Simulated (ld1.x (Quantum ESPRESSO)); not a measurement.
**Pseudopotential generation for C: PAW, LDA (PW92)**

Aim: build the potential from the settings below, then test how well it stands in for the atom: other configurations, scattering, ghost states and the plane-wave cutoff that it needs.

Program: ld1.x (Quantum ESPRESSO) 7.5. Reference atom: LDA (PW92), scalar-relativistic, spherical and spin-unpolarised. All values are calculated.

### 1 The atom and the settings

The settings as typed:

```
element                 : carbon (C, Z = 6)
type                    : PAW
frozen core             : [He]
valence charge          : 4
reference configuration : 2s2 2p2
partial waves           : 2s (bound): rcut 0.75, rcutus 0.85 bohr; 2s channel at 2.25 Ry: rcut 0.75, rcutus 0.85 bohr; 2p (bound): rcut 2.30, rcutus 2.55 bohr; 2p channel at 0.15 Ry: rcut 2.30, rcutus 2.55 bohr; 3d channel at 0.2 Ry: rcut 1.90, rcutus 2.20 bohr; 3d channel at 0.9 Ry: rcut 1.90, rcutus 2.20 bohr
local potential         : all-electron potential smoothed inside 0.90 bohr (lloc = -1)
core correction         : Bessel-smoothed model core, default radius (core density twice the valence density)
augmentation charge     : PSQ, inside the norm-conserving radii
```

### 2 Generating the potential

File C.in:

```
 &input
   title='C', zed=6., rel=1, dft='PW', iswitch=3,
   config='[He] 2s2 2p2 3d-2',
   nld=3, rlderiv=2.75, eminld=-3.0, emaxld=5.0, deld=0.02
 /
 &inputp
   pseudotype=3, lpaw=.true., tm=.true., lloc=-1, rcloc=0.90,
   nlcc=.true., new_core_ps=.true.,
   which_augfun='PSQ', rmatch_augfun_nc=.true.,
   file_pseudopw='C.UPF', file_wfcaegen='ae.wfc', file_wfcncgen='nc.wfc', file_beta='beta', file_chi='chi', file_wfcusgen='us.wfc'
 /
6
2S  1  0   2.00   0.00  0.75  0.85  0.0
2S  1  0   0.00   2.25  0.75  0.85  0.0
2P  2  1   2.00   0.00  2.30  2.55  0.0
2P  2  1   0.00   0.15  2.30  2.55  0.0
3D  3  2  -2.00   0.20  1.90  2.20  0.0
3D  3  2  -2.00   0.90  1.90  2.20  0.0
 &test
   configts(1)='2s2 2p2'
 /
```

On the command line:

```
$ ld1.x < C.in > C.out
```

What the program wrote to C.out (without the banner and most projector matrices):

```text
     Program LD1 v.7.5
     --------------------------- All-electron run ----------------------------

     C
     scalar relativistic calculation

     atomic number is  6.00
     dft =PW   lsd =0 sic =0 latt =0  beta=0.20 tr2=1.0E-14
     Exchange-correlation= PW
                           (   1   4   0   0   0   0   0)
     mesh =1073 r(mesh) = 100.30751 a.u. xmin = -7.00 dx = 0.01250
     1 Ry =  13.60569312 eV, c = 137.03599908

     n l     nl                  e(Ry)          e(Ha)          e(eV)
     1 0     1S 1( 2.00)       -19.9039        -9.9519      -270.8063
     2 0     2S 1( 2.00)        -1.0025        -0.5012       -13.6393
     2 1     2P 1( 2.00)        -0.3981        -0.1990        -5.4159

     final scf error:  4.4E-15 reached in  19 iterations

     Etot =     -74.881076 Ry,     -37.440538 Ha,   -1018.808934 eV

     Ekin =      74.470655 Ry,      37.235328 Ha,    1013.224880 eV
     Encl =    -175.161028 Ry,     -87.580514 Ha,   -2383.187201 eV
     Eh   =      35.268433 Ry,      17.634216 Ha,     479.851471 eV
     Exc  =      -9.459135 Ry,      -4.729567 Ha,    -128.698085 eV

     normalization and overlap integrals

     s(1S/1S) =  1.000000  <r> =   0.2727  <r2> =    0.1008  r(max) =   0.1752
     s(2S/2S) =  1.000000  <r> =   1.5827  <r2> =    3.0389  r(max) =   1.2162
     s(2P/2P) =  1.000000  <r> =   1.7940  <r2> =    4.2258  r(max) =   1.1862

     ------------------------ End of All-electron run ------------------------

     --------------------- Generating PAW atomic setup --------------------

      Generating local potential from pseudized AE potential:
      Matching radius rcloc =   0.9000

      Local pseudo, rcloc= 0.890 Estimated cut-off energy=    29.83 Ry

      Computing core charge for nlcc:

       r > 0.52 : true rho core
      Core charge pseudized with two Bessel functions
      Integrated core pseudo-charge :   1.17
      Wfc-us  2S rcutus= 0.846  Estimated cut-off energy=    56.71 Ry
      Wfc-us  2S rcutus= 0.846  Estimated cut-off energy=    60.91 Ry
      Wfc-us  2P rcutus= 2.543  Estimated cut-off energy=    12.35 Ry
      Wfc-us  2P rcutus= 2.543  Estimated cut-off energy=    20.81 Ry
      Wfc-us  3D rcutus= 2.189  Estimated cut-off energy=    21.40 Ry
      Wfc-us  3D rcutus= 2.189  Estimated cut-off energy=    22.12 Ry

     Required augmentation: PSQ   radius:    2.550000

     Q pseudized with Bessel functions
     Expected ecutrho=     406.6428 due to l1=  0   l2=  2

     Estimated PAW energy =  -17.076363 Ryd

     The PAW screened D coefficients
     0.53273     0.88173     0.00000     0.00000     0.00000     0.00000
     0.88173     1.43646     0.00000     0.00000     0.00000     0.00000
     0.00000     0.00000    -0.29337    -0.11936     0.00000     0.00000
     0.00000     0.00000    -0.11936    -0.07216     0.00000     0.00000
     0.00000     0.00000     0.00000     0.00000    -0.00150    -0.00212
     0.00000     0.00000     0.00000     0.00000    -0.00212    -0.00165

     The PAW descreened D coefficients (US)
     0.81347     1.22026     0.00000     0.00000     0.00000     0.00000
     1.22026     1.84173     0.00000     0.00000     0.00000     0.00000
     0.00000     0.00000     1.65688     0.88219     0.00000     0.00000
     0.00000     0.00000     0.88219     0.48521     0.00000     0.00000
     0.00000     0.00000     0.00000     0.00000     0.02748     0.03030
     0.00000     0.00000     0.00000     0.00000     0.03030     0.03521

     ------------------- End of pseudopotential generation -------------------

     [... the all-electron block is printed once more ...]


     Computing logarithmic derivative in   2.75801
     Computing logarithmic derivative in   2.75801
     Computing the partial wave expansion
     R is outside the sphere for l=    0 j= 0.00
     R is outside the sphere for l=    0 j= 0.00
     R is outside the sphere for l=    1 j= 0.00
     R is outside the sphere for l=    1 j= 0.00
     R is outside the sphere for l=    2 j= 0.00
     R is outside the sphere for l=    2 j= 0.00

     ---------------------- Testing the pseudopotential ----------------------

     C
     scalar relativistic calculation

     atomic number is  6.00   valence charge is  4.00
     dft = SLA  PW   NOGX NOGC   lsd =0 sic =0 latt =0  beta=0.20 tr2=1.0E-14
     mesh =1073 r(mesh) = 100.30751 xmin = -7.00 dx = 0.01250

     n l     nl             e AE (Ry)        e PS (Ry)    De AE-PS (Ry)
     1 0     2S   1( 2.00)       -1.00247       -1.00248        0.00001
     2 1     2P   1( 2.00)       -0.39806       -0.39806        0.00000

     eps = 1.9E-16  iter =  9

     Etot =     -74.881076 Ry,     -37.440538 Ha,   -1018.808934 eV
     Etotps =   -17.076376 Ry,      -8.538188 Ha,    -232.335935 eV

     Ekin =      11.533450 Ry,       5.766725 Ha,     156.920586 eV
     Encl =     -27.897222 Ry,     -13.948611 Ha,    -379.561037 eV
     Ehrt =       8.746528 Ry,       4.373264 Ha,     119.002580 eV
     Ecxc =      -9.459133 Ry,      -4.729567 Ha,    -128.698064 eV
     (Ecc =      -2.362631 Ry,      -1.181316 Ha,     -32.145239 eV)

     ---------------------- End of pseudopotential test ----------------------
```

Run time: 3.8 s. Hardware: 1 thread of Neoverse-V1, shared host. This counts the later configuration tests of the new file too.

All-electron and pseudo partial waves u(r) = r·R(r), from the program's wave files:

```tsv
r (bohr)	2p AE	2p PS
0.128	0.0724	0.0100
0.255	0.2072	0.0390
0.382	0.3447	0.0848
0.510	0.4637	0.1449
0.638	0.5571	0.2145
0.765	0.6246	0.2884
0.893	0.6698	0.3628
1.020	0.6957	0.4321
1.148	0.7062	0.4932
1.275	0.7045	0.5423
1.402	0.6938	0.5781
1.530	0.6762	0.5998
1.658	0.6537	0.6078
1.785	0.6281	0.6035
1.912	0.6004	0.5892
2.040	0.5713	0.5674
2.168	0.5416	0.5409
2.295	0.5122	0.5122
2.422	0.4831	0.4832
2.550	0.4545	0.4545
2.678	0.4268	0.4268
2.805	0.4002	0.4002
2.932	0.3748	0.3748
3.060	0.3503	0.3503
3.188	0.3271	0.3271
3.315	0.3052	0.3052
```

[end of part 1 of 2]
